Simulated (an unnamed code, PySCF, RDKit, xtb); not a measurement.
# Isomers of C5H4BClO, a sample narrowed down

Which of a sample of isomers of C5H4BClO is the most stable in the gas at 298.15 K, and what are its properties? The sample is small against all isomers, and the most stable one of this formula need not be in it.

The funnel: GFN2-xTB relaxations, single points with a density functional, relaxations at B3LYP/def2-SVP, harmonic vibrations (at GFN2-xTB), and a last energy at a higher level. All values are calculated.

## (1) Candidates

Isomers were taken from a list of plausible structures; this is a sample, not all of them. That gives 10 candidates.

```csv
label,SMILES,spin
c079,O=CC1=C(Cl)BC=C1,singlet
c155,O=CC1=CBC=C1Cl,singlet
c185,O=CC1=CBC(Cl)=C1,singlet
c219,O=CC1=CC=CB1Cl,singlet
c414,O=CC1=CC=C(Cl)B1,singlet
c610,O=CB1C=CC(Cl)=C1,singlet
c653,O=CB1C=CC=C1Cl,singlet
c706,O=CC1=CB(Cl)C=C1,singlet
c769,O=CC1=C(Cl)C=CB1,singlet
c962,O=CC1=CC(Cl)=CB1,singlet
```

Candidates are built by distance geometry, with a force field where one applies, in up to four conformers (letters a to d).

## (2) Search with GFN2-xTB

All 18 starts are relaxed the same way. One of them, c962a (taken from a list of positional isomers, embedded by distance geometry and UFF), in full:

start.xyz

```xyz
12
c962a
C     -1.188848    -2.400056    -2.931272
C     -0.237770    -1.431898    -2.377597
C      1.072748    -1.622128    -2.249526
C      1.664880    -0.431580    -1.680522
C      0.805127     0.533176    -1.417766
B     -0.588074     0.019355    -1.858191
Cl     3.405391    -0.280961    -1.366262
O     -2.390179    -2.163262    -3.019271
H     -0.846884    -3.320661    -3.276392
H      1.607739    -2.522045    -2.548480
H      1.050884     1.454688    -1.006236
H     -1.659118     0.544788    -1.768213
```

On the command line:

```
$ xtb start.xyz --gfn 2 --opt
```

The program printed, cut to the lines that bear on the results:

```text
* xtb version 6.7.1
[...]
          :  # basis functions                  42          :
[...]
          :  # electrons                        40          :
[...]
          :  Hamiltonian                  GFN2-xTB          :
[...]
          :  net charge                          0          :
          :  unpaired electrons                  0          :
[...]
   *** convergence criteria satisfied after 17 iterations ***
[...]
   *** GEOMETRY OPTIMIZATION CONVERGED AFTER 9 ITERATIONS ***
[...]
   *** convergence criteria satisfied after 3 iterations ***
[...]
         ::                     SUMMARY                     ::
         :::::::::::::::::::::::::::::::::::::::::::::::::::::
         :: total energy             -22.501455336972 Eh    ::
         :: gradient norm              0.000357161388 Eh/a0 ::
         :: HOMO-LUMO gap              1.313029076198 eV    ::
         ::.................................................::
         :: SCC energy               -22.763682095802 Eh    ::
         :: -> isotropic ES            0.042149728911 Eh    ::
         :: -> anisotropic ES          0.002024589156 Eh    ::
         :: -> anisotropic XC          0.005866897705 Eh    ::
         :: -> dispersion             -0.009437504536 Eh    ::
         :: repulsion energy           0.262226758830 Eh    ::
         :: add. restraining           0.000000000000 Eh    ::
         :: total charge              -0.000000000000 e     ::
         :::::::::::::::::::::::::::::::::::::::::::::::::::::
[...]
        20        2.0000           -0.4008257             -10.9070 (HOMO)
        21                         -0.3525728              -9.5940 (LUMO)
[...]
     #   Z          covCN         q      C6AA      α(0)
     1   6 C        2.763     0.208    23.591     7.954
     2   6 C        2.906    -0.083    30.071     8.992
     3   6 C        2.974    -0.018    28.452     8.750
     4   6 C        2.940     0.107    25.644     8.305
     5   6 C        2.870    -0.129    31.286     9.169
     6   5 B        2.818     0.259    17.442     6.977
     7  17 Cl       0.936    -0.119   102.858    15.516
     8   8 O        0.857    -0.327    20.283     6.038
     9   1 H        0.922     0.013     2.838     2.635
    10   1 H        0.926     0.067     2.117     2.275
    11   1 H        0.926     0.060     2.197     2.318
    12   1 H        0.942    -0.038     3.801     3.048
[...]
     #   Z sym  total        # sym  WBO       # sym  WBO       # sym  WBO
 ---------------------------------------------------------------------------
     1   6 C    3.932 --     8 O    1.857     2 C    1.084     9 H    0.928
     2   6 C    3.954 --     3 C    1.762     1 C    1.084     6 B    0.949
     3   6 C    3.976 --     2 C    1.762     4 C    1.039    10 H    0.964
     4   6 C    3.913 --     5 C    1.738     3 C    1.039     7 Cl   1.020
     5   6 C    3.960 --     4 C    1.738     6 B    1.022    11 H    0.971
                             7 Cl   0.103
     6   5 B    3.194 --     5 C    1.022    12 H    0.983     2 C    0.949
     7  17 Cl   1.230 --     4 C    1.020     5 C    0.103
     8   8 O    2.082 --     1 C    1.857
     9   1 H    1.000 --     1 C    0.928
    10   1 H    0.995 --     3 C    0.964
    11   1 H    0.996 --     5 C    0.971
    12   1 H    0.999 --     6 B    0.983
[...]
molecular dipole:
                 x           y           z       tot (Debye)
 q only:        0.537       0.364       0.229
   full:        1.269       0.190       0.269       3.333
molecular quadrupole (traceless):
[...]
          | TOTAL ENERGY              -22.501455336972 Eh   |
          | GRADIENT NORM               0.000357161388 Eh/α |
          | HOMO-LUMO GAP               1.313029076198 eV   |
           -------------------------------------------------
[...]
```

## (3) Distinct minima at GFN2-xTB

18 of the 18 relaxations converged; 1 ended on a minimum already found. 17 distinct structures remain:

```csv
label,start,SMILES after,spin,energy (kcal/mol)
c219a,drawn,O=CC1=CC=CB1Cl,singlet,0.0
c706a,drawn,O=CC1=CB(Cl)C=C1,singlet,0.9
c706b,drawn,O=CC1=CB(Cl)C=C1,singlet,1.4
c769a,drawn,O=CC1=C(Cl)C=CB1,singlet,18.3
c769b,drawn,O=CC1=C(Cl)C=CB1,singlet,18.3
c962a,drawn,O=CC1=CC(Cl)=CB1,singlet,19.4
c962b,drawn,O=CC1=CC(Cl)=CB1,singlet,19.5
c155a,drawn,O=CC1=CBC=C1Cl,singlet,20.1
c414a,drawn,O=CC1=CC=C(Cl)B1,singlet,20.7
c079a,drawn,O=CC1=C(Cl)BC=C1,singlet,20.8
c414b,drawn,O=CC1=CC=C(Cl)B1,singlet,20.8
c155b,drawn,O=CC1=CBC=C1Cl,singlet,20.9
c079b,drawn,O=CC1=C(Cl)BC=C1,singlet,21.7
c185a,drawn,O=CC1=CBC(Cl)=C1,singlet,22.7
c185b,drawn,O=CC1=CBC(Cl)=C1,singlet,23.1
c610a,drawn,O=CB1C=CC(Cl)=C1,singlet,33.1
c653a,drawn,O=CB1C=CC=C1Cl,singlet,35.2
```

## (4) Second filter: single points

A choice of the minima (the low ones first, few conformers of a pattern, up to a cap) and the lowest that fell apart get a single point at r2SCAN-D4/def2-SVP on the tight-binding geometry, and one at HF/STO-3G for comparison. The lowest singlets are also tried as triplets at the same geometry (label ending in t). The first, c219a:

input.yaml

```yaml
crystal:
  periodic: [false, false, false]
  atoms:
    - symbol: C
      position_ang: [1.087729, 1.031200, 0.514473]
    - symbol: C
      position_ang: [-0.031677, 1.533590, -0.270850]
    - symbol: C
      position_ang: [-0.733228, 2.645198, 0.059142]
    - symbol: C
      position_ang: [-1.807309, 2.924757, -0.900841]
    - symbol: C
      position_ang: [-1.847596, 2.014231, -1.886319]
    - symbol: B
      position_ang: [-0.687168, 0.979141, -1.607948]
    - symbol: Cl
      position_ang: [-0.247622, -0.371263, -2.499644]
    - symbol: O
      position_ang: [1.509000, 1.526932, 1.533023]
    - symbol: H
      position_ang: [1.552954, 0.116038, 0.096669]
    - symbol: H
      position_ang: [-0.542329, 3.265774, 0.919574]
    - symbol: H
      position_ang: [-2.460847, 3.773715, -0.783464]
    - symbol: H
      position_ang: [-2.566776, 2.045873, -2.686981]
basis:
  gaussian: {orbitals: def2-SVP}
output: {orbitals: {seedname: orbitals}}
hamiltonian: {xc: r2scan, dispersion: d4}
scf: {lower_state_search: off}
```

On the command line:

```
$ dft run input.yaml --threads 2 --pin off --max-ram 5220MiB --events-out events.jsonl --progress --plain --runs-dir runs
```

The program printed, cut to the lines that bear on the results:

```text
Warning: RAYON_NUM_THREADS=2 ignored (pool sized by the plan → 2); use --threads N
Functional definition: r2SCAN
  name "r2SCAN"
[...]
1514 factors; their error is unknown
[...]
mean field -20480.37699910 eV, -752.6399726186 hartree, gradient 7.6e-6 eV, S^2 0.000000; 0 other end points of the search recorded, 0 dependent functions left out
reference -20480.37700835 eV, -752.6399729586 hartree; 32, 32 occupied and 104, 104 virtual orbitals, 1514 factors
Total energy: -20480.46865198 eV, -752.6433408000 hartree
Checks for a lower state left out: stability, starts, cluster_reference, orbital_swaps, neighbouring_geometries, increment
```

Wall time 9.1 s (2 threads of Intel Xeon at 2.50GHz (Skylake/Cascade Lake), shared host); peak memory 0.18 GiB.

Relative energies in kcal/mol, each column from its lowest structure that stays in one piece:

```csv
label,SMILES,spin,GFN2-xTB,HF/STO-3G,r2SCAN-D4/def2-SVP
c706a,O=CC1=CB(Cl)C=C1,singlet,0.9,0.0,0.0
c219a,O=CC1=CC=CB1Cl,singlet,0.0,1.0,0.6
c706b,O=CC1=CB(Cl)C=C1,singlet,1.4,0.9,3.4
c219at,O=CC1=CC=CB1Cl,triplet,–,–,29.9
c706at,O=CC1=CB(Cl)C=C1,triplet,–,–,32.1
c769a,O=CC1=C(Cl)C=CB1,singlet,18.3,34.0,35.6
c962a,O=CC1=CC(Cl)=CB1,singlet,19.4,33.1,36.1
c769b,O=CC1=C(Cl)C=CB1,singlet,18.3,36.4,37.6
c962b,O=CC1=CC(Cl)=CB1,singlet,19.5,33.5,37.7
c414a,O=CC1=CC=C(Cl)B1,singlet,20.7,34.6,38.6
c079a,O=CC1=C(Cl)BC=C1,singlet,20.8,34.4,38.8
c155b,O=CC1=CBC=C1Cl,singlet,20.9,35.9,39.3
c155a,O=CC1=CBC=C1Cl,singlet,20.1,33.8,39.4
c414b,O=CC1=CC=C(Cl)B1,singlet,20.8,34.6,39.6
c185a,O=CC1=CBC(Cl)=C1,singlet,22.7,33.0,40.6
c079b,O=CC1=C(Cl)BC=C1,singlet,21.7,37.4,42.9
c610a,O=CB1C=CC(Cl)=C1,singlet,33.1,39.6,43.0
c185b,O=CC1=CBC(Cl)=C1,singlet,23.1,33.7,43.9
```

Measured from c706a, GFN2-xTB misplaces c079b by 22 kcal/mol against r2SCAN-D4/def2-SVP, so minima dropped on its energies alone could hide the lowest isomer.

## (5) Third filter: density-functional geometries

3 candidates are relaxed at B3LYP/def2-SVP (chosen among the lowest in one piece, one conformer a pattern, with other spins of them). The first, c706a:

input.yaml

```yaml
crystal:
  periodic: [false, false, false]
  atoms:
    - {symbol: C, position_ang: [-0.172648, -1.118177, 0.353835]}
    - {symbol: C, position_ang: [-0.329218, 0.002210, -0.570708]}
    - {symbol: C, position_ang: [-0.592440, -0.082708, -1.890720]}
    - {symbol: C, position_ang: [-0.405338, 2.270768, -1.147420]}
    - {symbol: C, position_ang: [-0.217525, 1.420553, -0.132009]}
    - {symbol: B, position_ang: [-0.674547, 1.406693, -2.432390]}
    - {symbol: Cl, position_ang: [-0.975918, 1.906340, -4.007380]}
    - {symbol: O, position_ang: [0.038078, -1.019323, 1.536828]}
    - {symbol: H, position_ang: [-0.267241, -2.110039, -0.131920]}
    - {symbol: H, position_ang: [-0.710372, -1.020916, -2.406873]}
    - {symbol: H, position_ang: [-0.362355, 3.340433, -1.031288]}
    - {symbol: H, position_ang: [-0.008006, 1.656994, 0.897495]}
basis:
  gaussian:
    orbitals: def2-SVP
hamiltonian:
  xc: {name: B3LYP}
scf:
  lower_state_search: "off"
relax:
  f_tol: 0.006
```

On the command line:

```
$ dft run input.yaml --threads 2 --pin off --max-ram 5220MiB --events-out events.jsonl --progress --plain --runs-dir runs
```

The program printed, cut to the lines that bear on the results:

```text
Warning: RAYON_NUM_THREADS=2 ignored (pool sized by the plan → 2); use --threads N
[...]
Functional definition: B3LYP
  name "B3LYP"
[...]
1534 factors; integrals over basis functions are off by at most 4.0e-4 eV
[...]
mean field -20486.26756862 eV, -752.8564470558 hartree, gradient 4.2e-6 eV, S^2 0.000000; 0 other end points of the search recorded, 0 dependent functions left out
[...]
reference -20486.26780536 eV, -752.8564557560 hartree; 32, 32 occupied and 104, 104 virtual orbitals, 1534 factors
relax step   1: F+E_penalty+E_count = -20486.26756862 eV  Δ(F+E_penalty+E_count) = +0.000e0 eV  max|allowed force component| = 1.997e0 eV/Å  Δτ_max = 0.0000 Å  (18 SCF iters, accepted)
[...]
relax step   7: F+E_penalty+E_count = -20486.38318388 eV  Δ(F+E_penalty+E_count) = -2.123e-5 eV  max|allowed force component| = 8.030e-3 eV/Å  Δτ_max = 0.0019 Å  (15 SCF iters, accepted)
[...]
Atom 3 at    -0.403874     2.296798    -1.143243 Å, force    -0.000015    -0.000335     0.000404 eV/Å
Atom 4 at    -0.219812     1.432166    -0.123966 Å, force    -0.000289     0.000943     0.000302 eV/Å
Atom 5 at    -0.666370     1.404169    -2.405827 Å, force     0.000383    -0.000123    -0.000079 eV/Å
Atom 6 at    -0.978436     1.928939    -4.045370 Å, force     0.000105    -0.000086    -0.000058 eV/Å
Atom 7 at     0.060872    -1.008744     1.538710 Å, force     0.000307    -0.000317     0.000792 eV/Å
Atom 8 at    -0.280262    -2.154182    -0.108301 Å, force     0.000065    -0.000196    -0.000205 eV/Å
Atom 9 at    -0.714756    -1.045990    -2.436308 Å, force    -0.000425    -0.000062     0.000101 eV/Å
Atom 10 at    -0.365009     3.382238    -1.041230 Å, force     0.000091    -0.000012     0.000043 eV/Å
Atom 11 at    -0.011197     1.670004     0.922501 Å, force    -0.000090    -0.000368    -0.000315 eV/Å
Dipole moment:    -0.065108     0.024239    -0.337007 e Å
Checks for a lower state left out: stability, starts, cluster_reference, orbital_swaps, neighbouring_geometries, increment
```

Run time: 2.1 min. Hardware: 2 threads of Intel Xeon at 2.50GHz (Skylake/Cascade Lake), shared host; peak memory 0.35 GiB.

Energy change by step (eV): 0.0000, -0.0897, -0.1143, -0.1074, -0.1154, -0.1156, -0.1156, -0.1156.

After the run. Bond lengths: C1–C2 1.476 Å, C2–C3 1.354 Å, C2–C5 1.515 Å, C4–C5 1.349 Å, C3–B6 1.590 Å, C4–B6 1.568 Å, B6–Cl7 1.750 Å, C1–O8 1.212 Å, C1–H9 1.120 Å, C3–H10 1.092 Å, C4–H11 1.091 Å, C5–H12 1.093 Å. Some angles: C1–C2–C3 126.0°, C1–C2–C5 122.2°, C3–C2–C5 111.8°, C2–C1–O8 123.6°, C2–C3–B6 104.8°, C2–C5–C4 112.0°, C5–C4–B6 105.4°, C3–B6–C4 106.0°, C3–B6–Cl7 126.1°, C4–B6–Cl7 127.8°.

## (6) Ranking at B3LYP/def2-SVP

```csv
label,spin,r2SCAN-D4/def2-SVP (kcal/mol),"B3LYP/def2-SVP, relaxed (kcal/mol)",time
c706a,singlet,0.0,0.0,2.1 min
c219a,singlet,0.6,0.5,94 s
c219at,triplet,29.9,21.7,3.4 min
```

c706a: Bond lengths: C1–C2 1.476 Å, C2–C3 1.354 Å, C2–C5 1.515 Å, C4–C5 1.349 Å, C3–B6 1.590 Å, C4–B6 1.568 Å, B6–Cl7 1.750 Å, C1–O8 1.212 Å, C1–H9 1.120 Å, C3–H10 1.092 Å, C4–H11 1.091 Å, C5–H12 1.093 Å. Some angles: C1–C2–C3 126.0°, C1–C2–C5 122.2°, C3–C2–C5 111.8°, C2–C1–O8 123.6°, C2–C3–B6 104.8°, C2–C5–C4 112.0°, C5–C4–B6 105.4°, C3–B6–C4 106.0°, C3–B6–Cl7 126.1°, C4–B6–Cl7 127.8°.

c219a: Bond lengths: C1–C2 1.474 Å, C2–C3 1.359 Å, C3–C4 1.500 Å, C4–C5 1.351 Å, C2–B6 1.580 Å, C5–B6 1.581 Å, B6–Cl7 1.749 Å, C1–O8 1.214 Å, C1–H9 1.120 Å, C3–H10 1.095 Å, C4–H11 1.094 Å, C5–H12 1.091 Å. Some angles: C1–C2–C3 123.7°, C1–C2–B6 131.9°, C3–C2–B6 104.4°, C2–C1–O8 124.6°, C2–C3–C4 112.5°, C3–C4–C5 111.9°, C4–C5–B6 105.1°, C2–B6–C5 106.1°, C2–B6–Cl7 126.9°, C5–B6–Cl7 127.0°.

c219at: Bond lengths: C1–C2 1.457 Å, C2–C3 1.455 Å, C3–C4 1.388 Å, C4–C5 1.443 Å, C2–B6 1.556 Å, C5–B6 1.538 Å, B6–Cl7 1.766 Å, C1–O8 1.224 Å, C1–H9 1.116 Å, C3–H10 1.091 Å, C4–H11 1.094 Å, C5–H12 1.092 Å. Some angles: C1–C2–C3 122.2°, C1–C2–B6 131.4°, C3–C2–B6 106.5°, C2–C1–O8 123.4°, C2–C3–C4 110.6°, C3–C4–C5 112.0°, C4–C5–B6 106.8°, C2–B6–C5 104.1°, C2–B6–Cl7 127.2°, C5–B6–Cl7 128.6°.

## (7) Harmonic analysis of the finalists

The lowest few in one piece go on as finalists. In this search the thermal terms come from GFN2-xTB at its own nearest minimum. The first, c706a:

start.xyz

```xyz
12
c706a
C     -0.171636    -1.141336     0.356980
C     -0.333331    -0.009361    -0.575631
C     -0.593718    -0.101872    -1.900865
C     -0.403874     2.296798    -1.143243
C     -0.219812     1.432166    -0.123966
B     -0.666370     1.404169    -2.405827
Cl    -0.978436     1.928939    -4.045370
O      0.060872    -1.008744     1.538710
H     -0.280262    -2.154182    -0.108301
H     -0.714756    -1.045990    -2.436308
H     -0.365009     3.382238    -1.041230
H     -0.011197     1.670004     0.922501
```

On the command line:

```
$ xtb start.xyz --gfn 2 --ohess tight
```

The program printed, cut to the lines that bear on the results:

```text
* xtb version 6.7.1
[...]
          :  # basis functions                  42          :
[...]
          :  # electrons                        40          :
[...]
          :  Hamiltonian                  GFN2-xTB          :
[...]
          :  net charge                          0          :
          :  unpaired electrons                  0          :
[...]
   *** convergence criteria satisfied after 14 iterations ***
[...]
   *** GEOMETRY OPTIMIZATION CONVERGED AFTER 9 ITERATIONS ***
[...]
   *** convergence criteria satisfied after 3 iterations ***
[...]
         ::                     SUMMARY                     ::
         :::::::::::::::::::::::::::::::::::::::::::::::::::::
         :: total energy             -22.530865839238 Eh    ::
         :: gradient norm              0.000124044047 Eh/a0 ::
         :: HOMO-LUMO gap              1.669008863463 eV    ::
         ::.................................................::
         :: SCC energy               -22.801813852566 Eh    ::
         :: -> isotropic ES            0.047121105848 Eh    ::
         :: -> anisotropic ES          0.002153772937 Eh    ::
         :: -> anisotropic XC          0.007064156219 Eh    ::
         :: -> dispersion             -0.009399820103 Eh    ::
         :: repulsion energy           0.270948013328 Eh    ::
         :: add. restraining           0.000000000000 Eh    ::
         :: total charge               0.000000000000 e     ::
         :::::::::::::::::::::::::::::::::::::::::::::::::::::
[...]
        20        2.0000           -0.4065687             -11.0633 (HOMO)
        21                         -0.3452339              -9.3943 (LUMO)
[...]
molecular dipole:
                 x           y           z       tot (Debye)
 q only:       -0.137       0.283      -0.730
   full:       -0.175       0.176      -0.915       2.410
molecular quadrupole (traceless):
[...]
          | TOTAL ENERGY              -22.530865839252 Eh   |
          | TOTAL ENTHALPY            -22.445651484292 Eh   |
          | TOTAL FREE ENERGY         -22.487302810696 Eh   |
          | GRADIENT NORM               0.000123926227 Eh/α |
[...]
```

## (8) Thermal terms of the finalists

As xtb prints them, at 298.15 K, with its own treatment of low modes:

```csv
label,SMILES,spin,lowest mode (cm⁻¹),zero-point (kcal/mol),G − E (kcal/mol)
c706a,O=CC1=CB(Cl)C=C1,singlet,52,48.0,27.3
c219a,O=CC1=CC=CB1Cl,singlet,77,48.0,27.1
c219at,O=CC1=CC=CB1Cl,triplet,423i,46.2,25.6
```

c219at keeps an imaginary mode, so the thermal terms were not taken at a true minimum.

## (9) The final energy

Single points at CCSD(T)/def2-SVP on the refined geometries decide the order.

c706a, CCSD(T)/def2-SVP:

input.yaml

```yaml
crystal:
  periodic: [false, false, false]
  atoms:
    - {symbol: C, position_ang: [-0.171636, -1.141336, 0.356980]}
    - {symbol: C, position_ang: [-0.333331, -0.009361, -0.575631]}
    - {symbol: C, position_ang: [-0.593718, -0.101872, -1.900865]}
    - {symbol: C, position_ang: [-0.403874, 2.296798, -1.143243]}
    - {symbol: C, position_ang: [-0.219812, 1.432166, -0.123966]}
    - {symbol: B, position_ang: [-0.666370, 1.404169, -2.405827]}
    - {symbol: Cl, position_ang: [-0.978436, 1.928939, -4.045370]}
    - {symbol: O, position_ang: [0.060872, -1.008744, 1.538710]}
    - {symbol: H, position_ang: [-0.280262, -2.154182, -0.108301]}
    - {symbol: H, position_ang: [-0.714756, -1.045990, -2.436308]}
    - {symbol: H, position_ang: [-0.365009, 3.382238, -1.041230]}
    - {symbol: H, position_ang: [-0.011197, 1.670004, 0.922501]}
basis:
  gaussian:
    orbitals: def2-SVP
correlation:
  method: ccsd_t
  frozen_orbitals: {O: 1, H: 0, Cl: 5, B: 1, C: 1}
```

On the command line:

```
$ dft run input.yaml --threads 2 --pin off --max-ram 5220MiB --events-out events.jsonl --progress --plain --runs-dir runs
```

The program printed, cut to the lines that bear on the results:

```text
Warning: RAYON_NUM_THREADS=2 ignored (pool sized by the plan → 2); use --threads N
Functional definition: HF
  name "HF"
[...]
1366 factors; integrals over basis functions are off by at most 1.5e-3 eV
[...]
mean field -20418.11923345 eV, -750.3520419312 hartree, gradient 2.5e-6 eV, S^2 0.000000; 0 other end points of the search recorded, 0 dependent functions left out; unrestricted orbitals would lower it
12 core orbitals not correlated: weight in the atoms' cores, before any rotation towards them, 1.000 or more for the frozen orbitals, at most 0.000 for the correlated occupied ones
reference -20418.11923345 eV, -750.3520419312 hartree; 20, 20 occupied and 104, 104 virtual orbitals, 1366 factors
second order -27.83668852 eV of doubles, -0.00000000 eV of singles
cycle   1  -28.24386330 eV  change   -4.1e-1 eV  update   1.4e-1
[...]
cycle  13  -29.25120763 eV  change   -4.8e-6 eV  update   6.5e-6
perturbative correction -1.17281031 eV, -0.0430999839 hartree
Total energy: -20448.54325139 eV, -751.4701039682 hartree
```

Run time: 73 s. Hardware: 2 threads of Intel Xeon at 2.50GHz (Skylake/Cascade Lake), shared host; peak memory 1 GiB.

(Part 1 of 2 ends here.)
